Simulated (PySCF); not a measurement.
# C2HgN2 (Hg(NC)2): the cost of one run

Method: B3LYP, Hg def2-SVP with ECP60, N def2-SVP, C def2-SVP; scalar-relativistic core potentials, no spin–orbit coupling; program: PySCF 2.14.0.

3 further runs of the same task are left out: 2 for a known fault of the program, 1 that didn't finish. Runs told in other sessions of the task aren't counted.

## Step 1: Where the work starts

5 atoms, charge 0, spin multiplicity 1.

Bond lengths: Hg1–N2 1.972 Å, Hg1–N4 1.972 Å, N2–C3 1.180 Å, N4–C5 1.180 Å. Angles: N2–Hg1–N4 180.0°, Hg1–N2–C3 180.0°, Hg1–N4–C5 180.0°.

Coordinates:

```xyz
5

Hg    0.0000    0.0000    0.0000
N     0.0000    0.0000    1.9716
C     0.0000    0.0000    3.1516
N     0.0000    0.0000   -1.9716
C     0.0000    0.0000   -3.1516
```

Formal oxidation states: Hg +2.

## Step 2: SCF at the start, singlet

run.py (the lines that set the calculation) reads:

```python
mol = gto.M(atom='''
Hg     0.00000     0.00000     0.00000
N      0.00000     0.00000     1.97160
C      0.00000     0.00000     3.15160
N      0.00000     0.00000    -1.97160
C      0.00000     0.00000    -3.15160''',
    basis={'Hg': 'def2-SVP', 'N': 'def2-SVP', 'C': 'def2-SVP'},
    ecp={'Hg': 'def2-SVP'},
    charge=0, spin=0)
mf = dft.RKS(mol, xc='B3LYP')
mf.grids.atom_grid = (50, 194)
mf = mf.density_fit()  # fitting sets: Hg def2-universal-JKFIT, N def2-universal-JKFIT, C def2-universal-JKFIT
mf.conv_tol = 1e-08; mf.max_cycle = 55
mf.kernel(dm0)  # dm0: free metal ions and neutral atoms
```

Launch:

```
> OMP_NUM_THREADS=2 python run.py
```

Q: Estimate wall time and peak memory on 2 threads of Arm Neoverse V2, shared host.

About 1.4 s, with a peak of 0.36 GiB.
